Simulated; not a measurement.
**Si3B4: one candidate of a structure search**

The task: take a trial cell of Si3B4 to zero force and stress.

Program: an electronic-structure code. Level of theory: DFT PBE, scalar-relativistic, plane waves, PAW. These are calculated values, not measurements.

1 further run of the same task is left out (it didn't finish).

## (1) The system as given

It takes space group Pm-3m (No. 221, cubic). Conventional cell: a = 4.020 Å, b = 4.020 Å, c = 4.020 Å, α = 90.00°, β = 90.00°, γ = 90.00°. Si (site symmetry 4/mmm) has 4 B at 2.01 Å as nearest neighbours. B (site symmetry 4/mmm) is surrounded by 4 Si at 2.01 Å and 2 B at 2.01 Å. B (site symmetry m-3m) has 6 B at 2.01 Å as nearest neighbours.

Structure file:

```xyz
7
Lattice="4.0200 0.0000 0.0000 0.0000 4.0200 0.0000 0.0000 0.0000 4.0200" Properties=species:S:1:pos:R:3 pbc="T T T"
Si    0.0000    2.0100    2.0100
Si    2.0100    0.0000    2.0100
Si    2.0100    2.0100    0.0000
B     2.0100    0.0000    0.0000
B     0.0000    2.0100    0.0000
B     0.0000    0.0000    2.0100
B     0.0000    0.0000    0.0000
```

The cell is invented: random cell by space group and Wyckoff sites (Pm-3m, No. 221). Its size is a rough estimate.

## (2) Probe: one point on a coarse mesh

The input, input.yaml:

```yaml
crystal:
  lattice:
    - [4.01998931, 0.0, 0.0]
    - [0.0, 4.01998931, 0.0]
    - [0.0, 0.0, 4.01998931]
  atoms:
    - { symbol: Si, position: [0.0, 0.5, 0.5] }
    - { symbol: Si, position: [0.5, 0.0, 0.5] }
    - { symbol: Si, position: [0.5, 0.5, 0.0] }
    - { symbol: B, position: [0.5, 0.0, 0.0] }
    - { symbol: B, position: [0.0, 0.5, 0.0] }
    - { symbol: B, position: [0.0, 0.0, 0.5] }
    - { symbol: B, position: [0.0, 0.0, 0.0] }
basis:
  ecutwfc: 420
kpoints:
  mp_grid: { grid: [4, 4, 4] }
hamiltonian:
  xc: pbe
scf:
  occupations: { method: gaussian, width: 0.1 }
  lower_state_search: "off"
output:
  forces: true
  stress: true
  eigenvalues: true
```

Launch:

```sh
> dft run input.yaml --threads 1 --pin off --max-ram 2048MiB --backend cpu --events-out ev --progress --plain --runs-dir out
```

Standard output:

```text
[... 32 lines left out ...]
SCF 1 converged in 6 iterations: F = -2525.181544 eV  dr2 = 1.02e-8
SCF converged after 6 iterations
Free energy (F): -2525.181544 eV
Harris-Foulkes:  -2525.181544 eV  (|F-HF|=5.80e-9)
Internal energy: -2525.171311 eV  (E = F + TS)
E sigma→0 (E₀):  -2525.176427 eV
Entropy (-TS):   -0.010234 eV (-1.462 meV/atom)
Fermi energy:    11.014712 eV
--- Per-component energies (eV) ---
  E_band       = 129.365645
  E_kinetic    = 328.387511
  E_local      = -56.524542  (includes V_loc(G=0)·N_el)
  E_nonlocal   = 126.810041
  E_hartree    = 25.088999
  E_xc         = -300.654733
  E_vxc        = -301.700842  (∫ρ·V_xc dr)
  E_paw        = -1852.379498  (= ΣΔE_a)
  E_vpaw       = -17.783844  (= ΣTr[D̂ρ^β])
  E_aug_tail   = 0.000008  (compensation charges beyond the density's cutoff)
  E_ewald      = -795.899097
  E_smearing   = -0.010234  (= −TS)
  E_closure    = 0.000000  (closes the sum)
  Σ components = -2525.181544   (vs F -2525.181544, Δ=0.00e0)
--- Forces (eV/Å), atoms counted from 1 ---
  atom   1  Si     0.00000000     0.00000000     0.00000000
  atom   2  Si    -0.00000000     0.00000000     0.00000000
  atom   3  Si    -0.00000000    -0.00000000     0.00000000
  atom   4  B      0.00000000    -0.00000000    -0.00000000
  atom   5  B      0.00000000    -0.00000000     0.00000000
  atom   6  B      0.00000000    -0.00000000     0.00000000
  atom   7  B     -0.00000000     0.00000000     0.00000000
  max |Σ_I F_I| component: 5.59e-31 eV/Å
--- Stress (GPa, compression-positive) ---
       18.494004      -0.000000       0.000000
        0.000000      18.494004      -0.000000
        0.000000      -0.000000      18.494004
  P = ⅓ Tr σ = 18.4940 GPa (184.940 kbar)
--- Band table (eV; the first three rows and the last of 10) ---
  k-point 0: bands = ["-4.1706", "3.5436", "3.5436", "3.5436", "3.5930", "3.5930", "6.1200", "8.7905", "8.7905", "8.7905", "10.7279", "10.7279", "10.7279", "13.7199", "13.7199", "14.8538", "15.5173", "15.5173"]
  k-point 1: bands = ["-3.6610", "0.3567", "4.0260", "4.0260", "4.0346", "5.5313", "7.3219", "7.7297", "7.7297", "8.6557", "9.1028", "10.4058", "10.4058", "14.3163", "14.9661", "14.9661", "15.5207", "15.8829"]
  k-point 2: bands = ["-2.2691", "-1.9994", "5.0660", "5.0660", "5.1870", "5.4954", "6.0461", "6.0461", "6.6780", "7.3115", "10.7083", "10.7083", "12.6625", "13.8179", "13.8179", "14.6103", "15.0266", "15.4993"]
  k-point 9: bands = ["1.4726", "1.4726", "1.4726", "1.6704", "1.6704", "1.6704", "1.9523", "4.7951", "12.7869", "12.7869", "12.7869", "14.8101", "14.8101", "15.7483", "15.7483", "15.7483", "17.3920", "17.3920"]
```

It took 0.97 s on 1 thread of Intel Xeon Platinum 8375C at 2.90GHz (Ice Lake), shared host; peak memory 0.32 GiB.

From the probe: pressure 18.5 GPa, largest force 0.00 eV/Å, gap on this mesh none (metal). A cheap, loose relaxation comes first.

## (3) Coarse relaxation

input.yaml: that of step 2 with these lines changed.

```diff
@@ -26 +26,6 @@
   eigenvalues: true
+relax:
+  adjacent_minimum: "off"
+  f_tol: 0.04
+  max_steps: 70
+  cell: { stress_tol: 0.4 }
```

Launch:

```sh
> dft run input.yaml --threads 1 --pin off --max-ram 2048MiB --backend cpu --events-out ev --progress --plain --runs-dir out
```

Standard output:

```text
Warning: RAYON_NUM_THREADS=1 ignored (pool sized by the plan → 1); use --threads N
Engine: dft, x86_64-unknown-linux-gnu
Pseudopotentials: kind: paw
Pseudopotential: Si, paw, valence charge 4, recommended cutoff 420 eV (normal), Si.paw
Pseudopotential: B, paw, valence charge 3, recommended cutoff 420 eV (normal), B.paw
Functional definition: PBE
  parameter kappa = 0.804
  parameter beta = 0.06672455060314922
  exchange = pbe_x(kappa = kappa, mu = beta*pi^2/3)
  correlation = pbe_c(beta = beta)
Crystal: 7 atoms, lattice volume = 64.964 Å³
Basis set: ecut = 420 eV, 1309 PW (Γ), exchange–correlation on 54×54×54 points (8 copies of the dense FFT grid, shifted against one another)
Bands: 19, of which v1, the nominal top of the filled ones, is band 12 counted from 1 (11 counted from 0)
Symmetry: 48 space group operations
Space group: Pm-3m (ITA 221), of the structure as read, at distance tolerance 4.0e-5 Å
k-points: 10 of 64
Non-local potential: Si, projectors of the file, l = 0: 2, l = 1: 2, l = 2: 2
Non-local potential: B, projectors of the file, l = 0: 2, l = 1: 2, l = 2: 1
PAW form: soft (Blöchl's): semilocal exchange-correlation on the pseudo side does not see the compensation charge
PAW one-centre angular grid: Si, 110 points (default); XC on 64 Gauss nodes
PAW one-centre angular grid: B, 110 points (default); XC on 64 Gauss nodes
Initial density: superposition of atomic densities (neutral atoms: chi_scale 0, normalization atom), corrected by the library's trained network
Initial wavefunctions: pseudopotential atomic-orbital guess
Functional: x = pbe(κ = 0.804, μ = 0.2195149727645171), c = pbe(β = 0.06672455060314922)
SCF iter   1: F=—  HF=-2525.191801 eV  |F-HF|=—  |Δ(HF+E_count)|=         —  Δρ=6.52e-3  dr2=4.50e-2  ethr=1.77e-3  ⟨swp⟩=7.5  Hψ=1178  notcnv=0  defer=1
preconditioner: auto → Resta (q_TF=auto, 2.311 Å⁻¹)  ε∞=6.4  [insulator: Δε(μ)=0.150 eV  Ē_g=9.733 eV  σ=0.100 eV  W_gap=0.66  n_scr=18 (ndim 8)  ℏωp=22.6 eV  f_vac=0.000  D(μ)=2.27/eV (n_scr^D=18)  ε∞_Penn≈6.4]
SCF iter   2: F=—  HF=-2525.183456 eV  |F-HF|=—  |Δ(HF+E_count)|=   8.34e-3  Δρ=3.11e-3  dr2=6.98e-3  ethr=1.88e-4  ⟨swp⟩=1.0  Hψ=270  notcnv=0  defer=3
SCF iter   3: F=—  HF=-2525.181995 eV  |F-HF|=—  |Δ(HF+E_count)|=   1.46e-3  Δρ=7.45e-4  dr2=3.32e-4  ethr=2.91e-5  ⟨swp⟩=2.5  Hψ=244  notcnv=0  defer=3
SCF iter   4: F=—  HF=-2525.181924 eV  |F-HF|=—  |Δ(HF+E_count)|=   7.10e-5  Δρ=7.84e-5  dr2=4.20e-6  ethr=1.39e-6  ⟨swp⟩=2.8  Hψ=267  notcnv=0  defer=3
SCF iter   5: F=—  HF=-2525.181544 eV  |F-HF|=—  |Δ(HF+E_count)|=   3.80e-4  Δρ=2.45e-5  dr2=2.92e-7  ethr=1.75e-8  ⟨swp⟩=2.2  Hψ=267  notcnv=0  defer=3
SCF iter   6: F=-2525.181544 eV  HF=-2525.181544 eV  |F-HF|=5.45e-9  |Δ(HF+E_count)|=   2.56e-9  Δρ=2.89e-6  dr2=9.86e-9  ethr=4.17e-10  ⟨swp⟩=8.2  Hψ=922  notcnv=0
SCF 1 converged in 6 iterations: F = -2525.181544 eV  dr2 = 9.86e-9
relax step   1: F+E_penalty+E_count = -2525.18154441 eV  Δ(F+E_penalty+E_count) = +0.000e0 eV  max|allowed force component| = 2.306e-29 eV/Å  Δτ_max = 0.0000 Å  P = +18.494 GPa  Ω = 64.964 Å³  (6 SCF iters, dr2 threshold 1.00e-7 eV, accepted)
Crystal: 7 atoms, lattice volume = 68.326 Å³
Basis set: ecut = 420 eV, 1357 PW (Γ), exchange–correlation on 54×54×54 points (8 copies of the dense FFT grid, shifted against one another)
Initial density: handed on by an earlier stage of this run
Initial wavefunctions: those handed on with the density
iter 1 solved again at ethr=2.77e-4 eV; its pass at ethr=3.10e-3 eV (dr2=6.66e-2 eV) is discarded
SCF iter   1: F=—  HF=-2525.469293 eV  |F-HF|=—  |Δ(HF+E_count)|=         —  Δρ=7.51e-3  dr2=6.75e-2  ethr=2.77e-4  ⟨swp⟩=1.1  Hψ=1172  notcnv=0
preconditioner: auto → Resta (q_TF=auto, 2.292 Å⁻¹)  ε∞=6.6  [insulator: Δε(μ)=0.142 eV  Ē_g=9.322 eV  σ=0.100 eV  W_gap=0.63  n_scr=18 (ndim 8)  ℏωp=22.0 eV  f_vac=0.000  D(μ)=2.81/eV (n_scr^D=26)  ε∞_Penn≈6.6]
SCF iter   2: F=—  HF=-2525.450978 eV  |F-HF|=—  |Δ(HF+E_count)|=   1.83e-2  Δρ=2.76e-3  dr2=8.02e-3  ethr=2.77e-4  ⟨swp⟩=2.1  Hψ=286  notcnv=0
SCF iter   3: F=—  HF=-2525.448477 eV  |F-HF|=—  |Δ(HF+E_count)|=   2.50e-3  Δρ=4.98e-4  dr2=1.30e-4  ethr=3.34e-5  ⟨swp⟩=2.7  Hψ=299  notcnv=0
SCF iter   4: F=—  HF=-2525.447984 eV  |F-HF|=—  |Δ(HF+E_count)|=   4.93e-4  Δρ=7.92e-5  dr2=6.85e-6  ethr=5.41e-7  ⟨swp⟩=2.6  Hψ=303  notcnv=0
SCF iter   5: F=-2525.447983 eV  HF=-2525.447983 eV  |F-HF|=4.96e-8  |Δ(HF+E_count)|=   7.87e-7  Δρ=2.12e-5  dr2=2.77e-7  ethr=2.92e-9  ⟨swp⟩=6.1  Hψ=856  notcnv=0
SCF 2 converged in 5 iterations: F = -2525.447983 eV  dr2 = 2.77e-7
relax step   2: F+E_penalty+E_count = -2525.44798314 eV  Δ(F+E_penalty+E_count) = -2.664e-1 eV  max|allowed force component| = 2.028e-30 eV/Å  Δτ_max = 0.0000 Å  P = +7.636 GPa  Ω = 68.326 Å³  energy of the carried Pulay correction = -3.273e-3 eV  (5 SCF iters, dr2 threshold 7.00e-7 eV, accepted)
Crystal: 7 atoms, lattice volume = 70.905 Å³
iter 1 solved again at ethr=1.45e-4 eV; its pass at ethr=3.10e-3 eV (dr2=3.47e-2 eV) is discarded
SCF iter   1: F=—  HF=-2525.523543 eV  |F-HF|=—  |Δ(HF+E_count)|=         —  Δρ=5.24e-3  dr2=3.51e-2  ethr=1.45e-4  ⟨swp⟩=1.0  Hψ=1171  notcnv=0
preconditioner: auto → Resta (q_TF=auto, 2.278 Å⁻¹)  ε∞=6.7  [insulator: Δε(μ)=0.145 eV  Ē_g=9.082 eV  σ=0.100 eV  W_gap=0.64  n_scr=18 (ndim 8)  ℏωp=21.6 eV  f_vac=0.000  D(μ)=2.75/eV (n_scr^D=26)  ε∞_Penn≈6.7]
SCF iter   2: F=—  HF=-2525.514147 eV  |F-HF|=—  |Δ(HF+E_count)|=   9.40e-3  Δρ=1.89e-3  dr2=3.99e-3  ethr=1.45e-4  ⟨swp⟩=2.1  Hψ=286  notcnv=0
SCF iter   3: F=—  HF=-2525.512934 eV  |F-HF|=—  |Δ(HF+E_count)|=   1.21e-3  Δρ=3.59e-4  dr2=7.35e-5  ethr=1.66e-5  ⟨swp⟩=2.5  Hψ=298  notcnv=0
SCF iter   4: F=—  HF=-2525.512398 eV  |F-HF|=—  |Δ(HF+E_count)|=   5.36e-4  Δρ=5.52e-5  dr2=3.35e-6  ethr=3.06e-7  ⟨swp⟩=2.6  Hψ=304  notcnv=0
SCF iter   5: F=-2525.512397 eV  HF=-2525.512397 eV  |F-HF|=1.00e-8  |Δ(HF+E_count)|=   2.98e-7  Δρ=1.50e-5  dr2=1.34e-7  ethr=2.92e-9  ⟨swp⟩=5.9  Hψ=829  notcnv=0
SCF 3 converged in 5 iterations: F = -2525.512397 eV  dr2 = 1.34e-7
relax step   3: F+E_penalty+E_count = -2525.51239734 eV  Δ(F+E_penalty+E_count) = -6.441e-2 eV  max|allowed force component| = 7.212e-30 eV/Å  Δτ_max = 0.0000 Å  P = +0.865 GPa  Ω = 70.905 Å³  energy of the carried Pulay correction = -5.675e-3 eV  (5 SCF iters, dr2 threshold 7.00e-7 eV, accepted)
Crystal: 7 atoms, lattice volume = 71.249 Å³
iter 1 solved again at ethr=2.25e-6 eV; its pass at ethr=3.10e-3 eV (dr2=5.41e-4 eV) is discarded
SCF iter   1: F=—  HF=-2525.513762 eV  |F-HF|=—  |Δ(HF+E_count)|=         —  Δρ=6.54e-4  dr2=5.40e-4  ethr=2.25e-6  ⟨swp⟩=1.0  Hψ=970  notcnv=0
preconditioner: auto → Resta (q_TF=auto, 2.276 Å⁻¹)  ε∞=6.7  [insulator: Δε(μ)=0.184 eV  Ē_g=9.062 eV  σ=0.100 eV  W_gap=0.71  n_scr=18 (ndim 8)  ℏωp=21.6 eV  f_vac=0.000  D(μ)=2.24/eV (n_scr^D=18)  ε∞_Penn≈6.7]
SCF iter   2: F=—  HF=-2525.513084 eV  |F-HF|=—  |Δ(HF+E_count)|=   6.77e-4  Δρ=2.45e-4  dr2=6.84e-5  ethr=2.25e-6  ⟨swp⟩=2.1  Hψ=284  notcnv=0
SCF iter   3: F=—  HF=-2525.513064 eV  |F-HF|=—  |Δ(HF+E_count)|=   2.03e-5  Δρ=4.44e-5  dr2=1.09e-6  ethr=2.85e-7  ⟨swp⟩=2.7  Hψ=312  notcnv=0
SCF iter   4: F=-2525.513064 eV  HF=-2525.513064 eV  |F-HF|=6.14e-9  |Δ(HF+E_count)|=   7.66e-8  Δρ=5.33e-6  dr2=2.10e-8  ethr=2.92e-9  ⟨swp⟩=5.3  Hψ=813  notcnv=0
SCF 4 converged in 4 iterations: F = -2525.513064 eV  dr2 = 2.10e-8
relax step   4: F+E_penalty+E_count = -2525.51306411 eV  Δ(F+E_penalty+E_count) = -6.668e-4 eV  max|allowed force component| = 1.578e-30 eV/Å  Δτ_max = 0.0000 Å  P = +0.052 GPa  Ω = 71.249 Å³  energy of the carried Pulay correction = -5.988e-3 eV  (4 SCF iters, dr2 threshold 7.00e-7 eV, accepted)
Basis set: ecut = 420 eV, 1357 PW (Γ), exchange–correlation on 60×60×60 points (8 copies of the dense FFT grid, shifted against one another)
Initial wavefunctions: pseudopotential atomic-orbital guess (no wavefunctions were taken with the density)
iter 1 solved again at ethr=1.59e-7 eV; its pass at ethr=3.10e-3 eV (dr2=3.80e-5 eV) is discarded
SCF iter   1: F=—  HF=-2525.522020 eV  |F-HF|=—  |Δ(HF+E_count)|=         —  Δρ=2.08e-4  dr2=3.30e-6  ethr=1.59e-7  ⟨swp⟩=3.0  Hψ=1623  notcnv=0
preconditioner: auto → Resta (q_TF=auto, 2.276 Å⁻¹)  ε∞=6.7  [insulator: Δε(μ)=0.190 eV  Ē_g=9.063 eV  σ=0.100 eV  W_gap=0.71  n_scr=18 (ndim 8)  ℏωp=21.6 eV  f_vac=0.000  D(μ)=2.19/eV (n_scr^D=18)  ε∞_Penn≈6.7]
SCF iter   2: F=—  HF=-2525.521910 eV  |F-HF|=—  |Δ(HF+E_count)|=   1.10e-4  Δρ=1.12e-4  dr2=9.06e-7  ethr=1.37e-8  ⟨swp⟩=2.3  Hψ=316  notcnv=0
SCF iter   3: F=—  HF=-2525.521917 eV  |F-HF|=—  |Δ(HF+E_count)|=   6.58e-6  Δρ=7.68e-6  dr2=7.84e-9  ethr=3.77e-9  ⟨swp⟩=2.0  Hψ=303  notcnv=0
SCF iter   4: F=-2525.521917 eV  HF=-2525.521917 eV  |F-HF|=3.73e-11  |Δ(HF+E_count)|=   2.64e-8  Δρ=9.25e-7  dr2=3.11e-10  ethr=1.87e-11  ⟨swp⟩=5.3  Hψ=733  notcnv=0
SCF 5 converged in 4 iterations: F = -2525.521917 eV  dr2 = 3.11e-10
relax step   5: F+E_penalty+E_count = -2525.52191708 eV  Δ(F+E_penalty+E_count) = -8.853e-3 eV  max|allowed force component| = 2.066e-30 eV/Å  Δτ_max = 0.0000 Å  P = +0.195 GPa  Ω = 71.249 Å³  stress off target by 1.95e-1 GPa  SCF on the basis re-selected at this cell (its energy is not comparable with the rows above)  (4 SCF iters)
basis re-selected at this cell: Δ(F+E_penalty+E_count) = -8.853e-3 eV, ΔP = +0.143 GPa vs the last step (what re-selecting the basis moved, of the pressure what is left beyond the Pulay correction that the steps carried, after the strain that the cell walked since its last selection, with what the two solves' SCF thresholds leave and, on support functions, any second-order correction that the steps lacked; it is no measure of the basis error at this ecutwfc). The dense FFT grid was sized anew with the basis: this SCF ran on 30×30×30 points, the steps before it on 27×27×27, so part of this shift can come from that change (see relax.cell in the input reference). This SCF's stress stands 1.95e-1 GPa from its target on what of the cell is left free (relax.cell.stress_tol is 4.00e-1 GPa) and its largest allowed force component is 2.07e-30 eV/Å (relax.f_tol is 4.00e-2 eV/Å): within both
SCF converged after 4 iterations
Free energy (F): -2525.521917 eV
Harris-Foulkes:  -2525.521917 eV  (|F-HF|=3.73e-11)
Internal energy: -2525.510971 eV  (E = F + TS)
E sigma→0 (E₀):  -2525.516444 eV
Entropy (-TS):   -0.010946 eV (-1.564 meV/atom)
Fermi energy:    9.793492 eV
--- Per-component energies (eV) ---
  E_band       = 106.954220
  E_kinetic    = 312.833578
  E_local      = -70.102544  (includes V_loc(G=0)·N_el)
  E_nonlocal   = 124.578940
  E_hartree    = 25.605233
  E_xc         = -295.163022
  E_vxc        = -294.543273  (∫ρ·V_xc dr)
  E_paw        = -1851.488862  (= ΣΔE_a)
  E_vpaw       = -17.022963  (= ΣTr[D̂ρ^β])
  E_aug_tail   = 0.000010  (compensation charges beyond the density's cutoff)
  E_ewald      = -771.774304
  E_smearing   = -0.010946  (= −TS)
  E_closure    = -0.000000  (closes the sum)
  Σ components = -2525.521917   (vs F -2525.521917, Δ=0.00e0)
--- Forces (eV/Å), atoms counted from 1 ---
  atom   1  Si     0.00000000    -0.00000000    -0.00000000
  atom   2  Si     0.00000000    -0.00000000    -0.00000000
  atom   3  Si    -0.00000000     0.00000000    -0.00000000
  atom   4  B      0.00000000     0.00000000    -0.00000000
  atom   5  B     -0.00000000     0.00000000     0.00000000
  atom   6  B      0.00000000    -0.00000000     0.00000000
  atom   7  B     -0.00000000     0.00000000     0.00000000
  max |Σ_I F_I| component: 5.26e-30 eV/Å
--- Stress (GPa, compression-positive) ---
        0.194883       0.000000      -0.000000
        0.000000       0.194883      -0.000000
       -0.000000      -0.000000       0.194883
  P = ⅓ Tr σ = 0.1949 GPa (1.949 kbar)
--- Band table (eV; the first three rows and the last of 10) ---
  k-point 0: bands = ["-4.5894", "2.4862", "2.4862", "2.9091", "2.9091", "2.9091", "5.0286", "7.6759", "7.6759", "7.6759", "9.5757", "9.5757", "9.5757", "11.6616", "11.6616", "13.2519", "14.4407", "14.4407", "14.4407"]
  k-point 1: bands = ["-4.1090", "-0.3234", "2.9128", "3.3614", "3.3614", "4.4401", "6.1227", "6.7529", "6.7529", "7.4879", "7.9486", "9.2729", "9.2729", "12.3674", "13.4975", "13.4975", "13.8861", "13.9478", "14.9382"]
  k-point 2: bands = ["-2.7946", "-2.5453", "4.0824", "4.2629", "4.3477", "4.3477", "5.2043", "5.2043", "5.4207", "6.2661", "9.5418", "9.5418", "11.4605", "12.4148", "12.4148", "12.8650", "13.2451", "13.7636", "16.0621"]
  k-point 9: bands = ["0.7417", "0.7417", "0.7417", "0.8502", "0.8502", "0.8502", "1.3038", "4.1118", "11.5561", "11.5561", "11.5561", "13.4302", "13.4302", "14.2274", "14.2274", "14.2274", "15.5684", "15.5684", "15.5684"]
--- Relaxed structure (4 steps of the walk, 4 accepted, 1 SCFs on fresh bases) ---
  F+E_penalty+E_count = -2525.52191708 eV   max|allowed force component| = 2.066e-30 eV/Å   (the final SCF, on the basis selected at the relaxed cell)
  cell:  # Å, volume = 71.2488 Å³
    - [4.145649631063152, 1.4444474582904269e-33, -2.5679065925163143e-34]
    - [9.30866139787164e-34, 4.145649631063152, 6.419766481290786e-35]
    - [2.5679065925163143e-34, 6.419766481290786e-35, 4.145649631063152]
  atoms:
    - { symbol: Si, position: [-3.787079139181401e-34, 0.49999999999999994, 0.49999999999999994] }
    - { symbol: Si, position: [0.49999999999999994, -5.931569736069669e-35, 0.49999999999999994] }
    - { symbol: Si, position: [0.49999999999999994, 0.49999999999999994, 1.368823785245841e-35] }
    - { symbol: B, position: [0.49999999999999994, 2.920157408525255e-34, -8.212942711477274e-35] }
    - { symbol: B, position: [2.9201574085254746e-34, 0.49999999999999994, 1.0950590281970049e-34] }
    - { symbol: B, position: [-2.1901180563938425e-34, -7.300393521313197e-34, 0.49999999999999994] }
    - { symbol: B, position: [3.5589418416405673e-34, -4.745255788853587e-34, 4.562745950820486e-35] }
```

It took 5.3 s on 1 thread of Intel Xeon Platinum 8375C at 2.90GHz (Ice Lake), shared host; peak memory 0.37 GiB.

Relaxation path:

```csv
step,energy from step 1 (eV/cell),largest force component (eV/Å),pressure (GPa),volume (Å³)
1,0.0000,0.0000,18.49,64.96
2,-0.2664,0.0000,7.64,68.33
3,-0.3309,0.0000,0.86,70.91
4,-0.3315,0.0000,0.05,71.25
5,-0.3404,0.0000,0.19,71.25
```

Step 1 is the start. Step 5 repeats the geometry before it on a plane-wave basis chosen anew for that cell, so its energy need not be comparable with the rows above.

|  | before | after | change |
| --- | --- | --- | --- |
| a (Å) | 4.020 | 4.146 | +3.1 % |
| b (Å) | 4.020 | 4.146 | +3.1 % |
| c (Å) | 4.020 | 4.146 | +3.1 % |
| volume (Å³/atom) | 9.28 | 10.18 | +9.7 % |
| shortest distance (Å) | 2.010 | 2.073 | +3.1 % |
| space group (0.01 Å) | Pm-3m | Pm-3m | same |

Forces and stress were held to the start's 48 operations: a distortion of lower symmetry was not tested.

(Part 1 of 2 ends here.)
